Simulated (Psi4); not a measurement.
# CH6O3Sn (SMILES C[Sn](O)(O)O) at PBE0/def2-SVP (core potential)

What is the vertical singlet–triplet gap of CH6O3Sn at PBE0/def2-SVP (core potential)? 

The calculation is run with Psi4 1.11.

1 further run of the same task is left out (set aside as unsound or not needed). Runs told in other sessions of the task aren't counted.

### 1 Starting point

CH6O3Sn: 11 atoms, total charge 0, spin state singlet. As SMILES, `C[Sn](O)(O)O`. The coordinates come from a PBE0-D4/def2-TZVP relaxation. This is one conformer, not always the lowest.

Bond lengths: C1–Sn2 2.109 Å, Sn2–O3 1.959 Å, Sn2–O4 1.959 Å, Sn2–O5 1.959 Å, C1–H6 1.089 Å, C1–H7 1.089 Å, C1–H8 1.089 Å, O3–H9 0.961 Å, O4–H10 0.961 Å, O5–H11 0.961 Å. Some angles: C1–Sn2–O3 112.6°, C1–Sn2–O4 112.6°, C1–Sn2–O5 112.6°, O3–Sn2–O4 106.2°, O3–Sn2–O5 106.2°, O4–Sn2–O5 106.2°, Sn2–C1–H6 109.0°, Sn2–C1–H7 109.1°, Sn2–C1–H8 109.0°, Sn2–O3–H9 111.8°.

### 2 The energy at PBE0/def2-SVP (core potential)

Contents of calc.dat:

```
memory 2200 mb

molecule mol {
  0 1
  C
  Sn 1 r2
  O 2 r3 1 a3
  O 2 r4 3 a4 1 d4
  O 2 r5 4 a5 3 d5
  H 1 r6 2 a6 4 d6
  H 1 r7 6 a7 2 d7
  H 1 r8 6 a8 7 d8
  H 3 r9 2 a9 4 d9
  H 4 r10 2 a10 3 d10
  H 5 r11 2 a11 4 d11

  r2 = 2.108701
  r3 = 1.959427
  a3 = 112.55584
  r4 = 1.95942
  a4 = 106.2045
  d4 = 123.62201
  r5 = 1.959434
  a5 = 106.1926
  d5 = -112.7706
  r6 = 1.089022
  a6 = 109.04931
  d6 = -32.86773
  r7 = 1.08903
  a7 = 109.89108
  d7 = -119.48331
  r8 = 1.089035
  a8 = 109.88951
  d8 = -121.04142
  r9 = 0.960904
  a9 = 111.82647
  d9 = -6.31833
  r10 = 0.960906
  a10 = 111.81589
  d10 = 106.52736
  r11 = 0.960908
  a11 = 111.82382
  d11 = 106.52137
  units angstrom
  symmetry c1
  no_reorient
  no_com
}

set {
  puream true
  e_convergence 1e-09
  d_convergence 1e-08
  scf_type pk
  dft_radial_points 99
  dft_spherical_points 590
}

E, wfn = energy("pbe0/def2-SVP", return_wfn=True)
oeprop(wfn, "MAYER_INDICES", "QUADRUPOLE", "DIPOLE")
print_variables()
```

Launch:

```sh
psi4 -i calc.dat -o calc.out -n 1
```

calc.out:

```text
Psi4 1.11 release

   => Loading Basis Set <=

    Name: DEF2-SVP
    Role: ORBITAL
    Keyword: BASIS

    !!!  WARNING: ECP capability is in beta. Please check occupations closely.  !!!

         ---------------------------------------------------------
                                   SCF
                              RKS Reference
                        1 Threads,   2098 MiB Core
         ---------------------------------------------------------

  ==> Geometry <==

    Molecular point group: c1
    Full point group: C1

    Geometry (in Angstrom), charge = 0, multiplicity = 1:

       Center              X                  Y                   Z               Mass
    ------------   -----------------  -----------------  -----------------  -----------------
         C           -0.000013839044     0.000028259357    -2.149681304548    12.000000000000
         SN          -0.000013839044     0.000028259357    -0.040980304548   119.902201630000
         O           -0.000013839044    -1.809514593584     0.710623867674    15.994914619570
         O           -1.566818108606     0.904645948322     0.711427798875    15.994914619570
         O            1.566877356160     0.904655274387     0.711272011118    15.994914619570
         H           -1.028110310884    -0.051461089930    -2.505118230012     1.007825032230
         H            0.469485920616     0.916102144664    -2.505159789463     1.007825032230
         H            0.558605936965    -0.864638874501    -2.505057055975     1.007825032230
         H           -0.683938077104    -1.919781185739     1.376525821767     1.007825032230
         H           -1.319838522646     1.552691788011     1.376542837508     1.007825032230
         H            2.004885614519     0.366775037852     1.376236522366     1.007825032230

  Running in c1 symmetry.

  Rotational constants: A =      0.09753  B =      0.08824  C =      0.08823 [cm^-1]
  Rotational constants: A =   2923.80005  B =   2645.44783  C =   2645.17993 [MHz]
  Nuclear repulsion =  302.222059264142729

  Charge       = 0
  Multiplicity = 1
  Electrons    = 58
  Nalpha       = 29
  Nbeta        = 29

  ==> Algorithm <==

  SCF Algorithm Type is PK.
  DIIS enabled.
  MOM disabled.
  Fractional occupation disabled.
  Guess Type is SAD.
  Energy threshold   = 1.00e-09
  Density threshold  = 1.00e-08
  Integral threshold = 1.00e-12

  ==> Primary Basis <==

  Basis Set: DEF2-SVP
    Blend: DEF2-SVP
    Number of shells: 52
    Number of basis functions: 112
    Number of Cartesian functions: 118
    Spherical Harmonics?: true
    Max angular momentum: 2

  Core potential: DEF2-SVP
    Number of shells: 4
    Number of ECP primitives: 18
    Number of ECP core electrons: 28
    Max angular momentum: 3

  ==> DFT Potential <==

   => LibXC <=

    Version 7.1.2

   => Composite Functional: PBE0 <=

    PBE0 Hyb-GGA Exchange-Correlation Functional

    Deriv               =              1
    GGA                 =           TRUE
    Meta                =          FALSE

    Exchange Hybrid     =           TRUE
    MP2 Hybrid          =          FALSE

   => Exchange Functionals <=

    0.7500   Perdew, Burke & Ernzerhof

   => Exact (HF) Exchange <=

    0.2500               HF

   => Correlation Functionals <=

    1.0000   Perdew, Burke & Ernzerhof

   => LibXC Density Thresholds  <==

    XC_HYB_GGA_XC_PBEH:  1.00E-15

   => Molecular Quadrature <=

    Radial Scheme          =       TREUTLER
    Pruning Scheme         =           NONE
    Nuclear Scheme         =       TREUTLER

    Blocking Scheme        =         OCTREE
    BS radius alpha        =              1
    Pruning alpha          =              1
    Radial Points          =             99
    Spherical Points       =            590
    Total Points           =         608725
    Total Blocks           =           4291
    Max Points             =            256
    Max Functions          =            110
    Weights Tolerance      =       1.00E-15

  ==> Integral Setup <==

  Using in-core PK algorithm.
   Calculation information:
      Number of atoms:                  11
      Number of AO shells:              52
      Number of primitives:            101
      Number of atomic orbitals:       118
      Number of basis functions:       112

      Integral cutoff                 1.00e-12
      Number of threads:                 1

  Performing in-core PK
  Using 40049912 doubles for integral storage.
  We computed 817122 shell quartets total.
  Whereas there are 950131 unique shell quartets.

  ==> DiskJK: Disk-Based J/K Matrices <==

    J tasked:                  Yes
    K tasked:                  Yes
    wK tasked:                  No
    Memory [MiB]:             1200
    Schwarz Cutoff:          1E-12

  Cached 25.0% of DFT collocation blocks in 0.318 [GiB].

  Minimum eigenvalue in the overlap matrix is 1.3355676474E-02.
  Reciprocal condition number of the overlap matrix is 2.5644382109E-03.
    Using symmetric orthogonalization.

  ==> Pre-Iterations <==

  SCF Guess: Superposition of Atomic Densities via on-the-fly atomic UHF (no occupation information).

   -------------------------
    Irrep   Nso     Nmo
   -------------------------
     A        112     112
   -------------------------
    Total     112     112
   -------------------------

  ==> Iterations <==

                        Total Energy        Delta E     RMS |[F,P]|

   @RKS iter SAD:  -479.05875211203318   -4.79059e+02   0.00000e+00
   @RKS iter   1:  -480.63513090394144   -1.57638e+00   1.07175e-02 DIIS/ADIIS
   @RKS iter   2:  -480.11993833387953    5.15193e-01   1.45325e-02 DIIS/ADIIS
   @RKS iter   3:  -481.21665067603885   -1.09671e+00   1.54627e-03 DIIS/ADIIS
   @RKS iter   4:  -481.22909677845496   -1.24461e-02   5.55600e-04 DIIS/ADIIS
   @RKS iter   5:  -481.23103825502471   -1.94148e-03   1.27355e-04 DIIS/ADIIS
   @RKS iter   6:  -481.23113177684263   -9.35218e-05   1.79783e-05 DIIS
   @RKS iter   7:  -481.23113253769623   -7.60854e-07   1.38931e-05 DIIS
   @RKS iter   8:  -481.23113347512896   -9.37433e-07   1.51367e-06 DIIS
   @RKS iter   9:  -481.23113348878940   -1.36604e-08   1.08466e-07 DIIS
   @RKS iter  10:  -481.23113348889791   -1.08514e-10   1.62893e-08 DIIS
   @RKS iter  11:  -481.23113348889990   -1.98952e-12   2.26919e-09 DIIS
  Energy and wave function converged.

  ==> Post-Iterations <==

   Electrons on quadrature grid:
      Ntotal   =   57.9999984775 ; deviation = -1.522e-06

    Orbital Energies [Eh]
    ---------------------

    Doubly Occupied:

       1A    -19.193829     2A    -19.193806     3A    -19.193802
       4A    -10.251562     5A     -5.160726     6A     -3.495548
       7A     -3.495547     8A     -3.492615     9A     -1.083222
      10A     -1.083218    11A     -1.066157    12A     -1.059291
      13A     -1.059291    14A     -0.982152    15A     -0.947356
      16A     -0.947353    17A     -0.722923    18A     -0.539704
      19A     -0.480304    20A     -0.480290    21A     -0.433989
      22A     -0.433983    23A     -0.394301    24A     -0.361950
      25A     -0.340244    26A     -0.340222    27A     -0.306577
      28A     -0.306568    29A     -0.298113

    Virtual:

      30A     -0.013574    31A      0.051328    32A      0.051336
      33A      0.071593    34A      0.110906    35A      0.129628
      36A      0.129633    37A      0.138686    38A      0.138698
      39A      0.168918    40A      0.247910    41A      0.309433
      42A      0.309446    43A      0.314106    44A      0.393583
      45A      0.393612    46A      0.466035    47A      0.538912
      48A      0.538937    49A      0.615380    50A      0.615431
      51A      0.645891    52A      0.673704    53A      0.678897
      54A      0.678899    55A      0.714168    56A      0.714177
      57A      0.719927    58A      0.857822    59A      1.002888
      60A      1.002920    61A      1.007267    62A      1.076263
      63A      1.076300    64A      1.084825    65A      1.118611
      66A      1.118666    67A      1.174866    68A      1.283656
      69A      1.283774    70A      1.320415    71A      1.320450
      72A      1.428402    73A      1.478728    74A      1.510153
      75A      1.510166    76A      1.516987    77A      1.630310
      78A      1.655369    79A      1.655414    80A      1.752219
      81A      1.752229    82A      1.780934    83A      1.974862
      84A      1.974885    85A      2.181875    86A      2.254952
      87A      2.254962    88A      2.262737    89A      2.428283
      90A      2.428291    91A      2.688739    92A      2.696797
      93A      2.696881    94A      2.714078    95A      2.772050
      96A      2.829086    97A      2.829106    98A      2.917371
      99A      2.917386   100A      2.981875   101A      2.994428
     102A      2.994447   103A      3.004702   104A      3.015165
     105A      3.015194   106A      3.737421   107A      3.742279
     108A      3.742289   109A     15.518381   110A     15.518751
     111A     15.595622   112A     52.125625

    Final Occupation by Irrep:
              A
    DOCC [    29 ]
    NA   [    29 ]
    NB   [    29 ]

  @RKS Final Energy:  -481.23113348889990

   => Energetics <=

    Nuclear Repulsion Energy =            302.2220592641427288
    One-Electron Energy =               -1344.9895694495698990
    Two-Electron Energy =                 600.5816222546611698
    DFT Exchange-Correlation Energy =     -39.0452455581339137
    Empirical Dispersion Energy =           0.0000000000000000
    VV10 Nonlocal Energy =                  0.0000000000000000
    Total Energy =                       -481.2311334888999568

Computation Completed

Properties will be evaluated at   0.000000,   0.000000,   0.000000 [a0]

Properties computed using the SCF density matrix

 Multipole Moments:

 ------------------------------------------------------------------------------------
     Multipole            Electronic (a.u.)      Nuclear  (a.u.)        Total (a.u.)
 ------------------------------------------------------------------------------------

 L = 1.  Multiply by 2.5417464519 to convert [e a0] to [Debye]
 Dipole X            :         -0.0014872            0.0020151            0.0005279
 Dipole Y            :          0.0024164           -0.0023204            0.0000961
 Dipole Z            :          0.1889253           -0.2250569           -0.0361316
 Magnitude           :                                                    0.0361356

 ------------------------------------------------------------------------------------

	total time  =         17 seconds =       0.28 minutes

Properties will be evaluated at   0.000000,   0.000000,   0.000000 [a0]
OEProp: No title given, name of density matrix used for the following properties is 'SCF density'

 Multipole Moments:

 ------------------------------------------------------------------------------------
     Multipole            Electronic (a.u.)      Nuclear  (a.u.)        Total (a.u.)
 ------------------------------------------------------------------------------------

 L = 1.  Multiply by 2.5417464519 to convert [e a0] to [Debye]
 Dipole X            :         -0.0014872            0.0020151            0.0005279
 Dipole Y            :          0.0024164           -0.0023204            0.0000961
 Dipole Z            :          0.1889253           -0.2250569           -0.0361316
 Magnitude           :                                                    0.0361356

 L = 2.  Multiply by 1.3450342976 to convert [e a0^2] to [Debye ang]
 Quadrupole XX       :       -206.3729522          168.1934712          -38.1794810
 Quadrupole XY       :         -0.0009588           -0.0006808           -0.0016396
 Quadrupole XZ       :          0.0035040           -0.0018509            0.0016532
 Quadrupole YY       :       -206.4107711          168.2309196          -38.1798515
 Quadrupole YZ       :         -0.0330556            0.0296296           -0.0034260
 Quadrupole ZZ       :       -260.0044245          230.0136725          -29.9907520
 Traceless XX        :         17.8897637          -20.6192165           -2.7294528
 Traceless YY        :         17.8519448          -20.5817682           -2.7298233
 Traceless ZZ        :        -35.7417086           41.2009847            5.4592761

 ------------------------------------------------------------------------------------

  Mayer Bond Indices:

  Irrep: 1 Size: 11 x 11

                 1                   2                   3                   4                   5

    1     0.00000000000000     0.96659501197707     0.02040321316747     0.02042451884537     0.02041688261079
    2     0.96659501197707     0.00000000000000     0.98793291085682     0.98795799770612     0.98790606765509
    3     0.02040321316747     0.98793291085682     0.00000000000000     0.02349512948340     0.02350112500909
    4     0.02042451884537     0.98795799770612     0.02349512948340     0.00000000000000     0.02349542785431
    5     0.02041688261079     0.98790606765509     0.02350112500909     0.02349542785431     0.00000000000000
    6     0.96411316129720     0.01399548129032    -0.00104813136059     0.00005404075122     0.00290994621260
    7     0.96411430271434     0.01399165900782     0.00291021024035    -0.00104891620515     0.00005448972382
    8     0.96410811269686     0.01400138469800     0.00005634169291     0.00291017214205    -0.00105037341531
    9     0.00499941505196     0.02597151032347     0.96224968975240     0.00092094653853    -0.00079446787904
   10     0.00499789605642     0.02597299027568    -0.00079032766164     0.96224376295552     0.00093118816743
   11     0.00499782239941     0.02597134697146     0.00092886936121    -0.00078955146629     0.96224828707264

                 6                   7                   8                   9                  10

    1     0.96411316129720     0.96411430271434     0.96410811269686     0.00499941505196     0.00499789605642
    2     0.01399548129032     0.01399165900782     0.01400138469800     0.02597151032347     0.02597299027568
    3    -0.00104813136059     0.00291021024035     0.00005634169291     0.96224968975240    -0.00079032766164
    4     0.00005404075122    -0.00104891620515     0.00291017214205     0.00092094653853     0.96224376295552
    5     0.00290994621260     0.00005448972382    -0.00105037341531    -0.00079446787904     0.00093118816743
    6     0.00000000000000    -0.00037296054863    -0.00037224057948     0.00008163230295     0.00001423731584
    7    -0.00037296054863     0.00000000000000    -0.00037263221093     0.00020280521177     0.00008173465330
    8    -0.00037224057948    -0.00037263221093     0.00000000000000     0.00001460245579     0.00020249900298
    9     0.00008163230295     0.00020280521177     0.00001460245579     0.00000000000000    -0.00013630083117
   10     0.00001423731584     0.00008173465330     0.00020249900298    -0.00013630083117     0.00000000000000
   11     0.00020253517231     0.00001434744816     0.00008172969596    -0.00013654063056    -0.00013611951564

                11

    1     0.00499782239941
    2     0.02597134697146
    3     0.00092886936121
    4    -0.00078955146629
    5     0.96224828707264
    6     0.00020253517231
    7     0.00001434744816
    8     0.00008172969596
    9    -0.00013654063056
   10    -0.00013611951564
   11     0.00000000000000

  Atomic Valences:

 #  #
 Irrep: 1
      1:    3.935170336816886
      2:    4.050296360761852
      3:    2.019639030541427
      4:    2.019663528605090
      5:    2.019618573011432
      6:    0.979577701853750
      7:    0.979575040034871
      8:    0.979579596178843
      9:    0.993373292296097
     10:    0.993381560418746
     11:    0.993382726508658

  Variable Map:
  ----------------------------------------------------------------------------
  "CURRENT ENERGY"              =>    -481.231133488900
  "CURRENT REFERENCE ENERGY"    =>    -481.231133488900
  "DD SOLVATION ENERGY"         =>       0.000000000000
  "DFT FUNCTIONAL TOTAL ENERGY" =>    -481.231133488900
  "DFT TOTAL ENERGY"            =>    -481.231133488900
  "DFT VV10 ENERGY"             =>       0.000000000000
  "DFT XC ENERGY"               =>     -39.045245558134
  "GRID ELECTRONS ALPHA"        =>      28.999999238760
  "GRID ELECTRONS BETA"         =>      28.999999238760
  "GRID ELECTRONS TOTAL"        =>      57.999998477520
  "NUCLEAR REPULSION ENERGY"    =>     302.222059264143
  "ONE-ELECTRON ENERGY"         =>   -1344.989569449570
  "PCM POLARIZATION ENERGY"     =>       0.000000000000
  "PE ENERGY"                   =>       0.000000000000
  "SCF ITERATION ENERGY"        =>    -481.231133488900
  "SCF ITERATIONS"              =>      11.000000000000
  "SCF TOTAL ENERGY"            =>    -481.231133488900
  "TWO-ELECTRON ENERGY"         =>     600.581622254661
  "XC GRID RADIAL POINTS"       =>      99.000000000000
  "XC GRID SPHERICAL POINTS"    =>     590.000000000000
  "XC GRID TOTAL POINTS"        =>  608725.000000000000

  Array Variable Map:
  ----------------------------------------------------------------------------
  "CURRENT DIPOLE"              =>       0.000527906389 ... -0.036131632623 1 by 3
  "DIPOLE"                      =>       0.000527906389 ... -0.036131632623 1 by 3
  "QUADRUPOLE"                  =>     -38.179480989986 ... -29.990752045657 1 by 6
  "SCF DIPOLE"                  =>       0.000527906389 ... -0.036131632623 1 by 3
  "SCF TOTAL ENERGIES"          =>    -479.058752112033 ... -481.231133488900 1 by 12

    Psi4 run time: 0:00:17.66
```

Wall time 19 s (1 thread of Intel Xeon 6975P-C (Granite Rapids), shared host); peak memory 0.88 GiB.

[end of part 1 of 2]
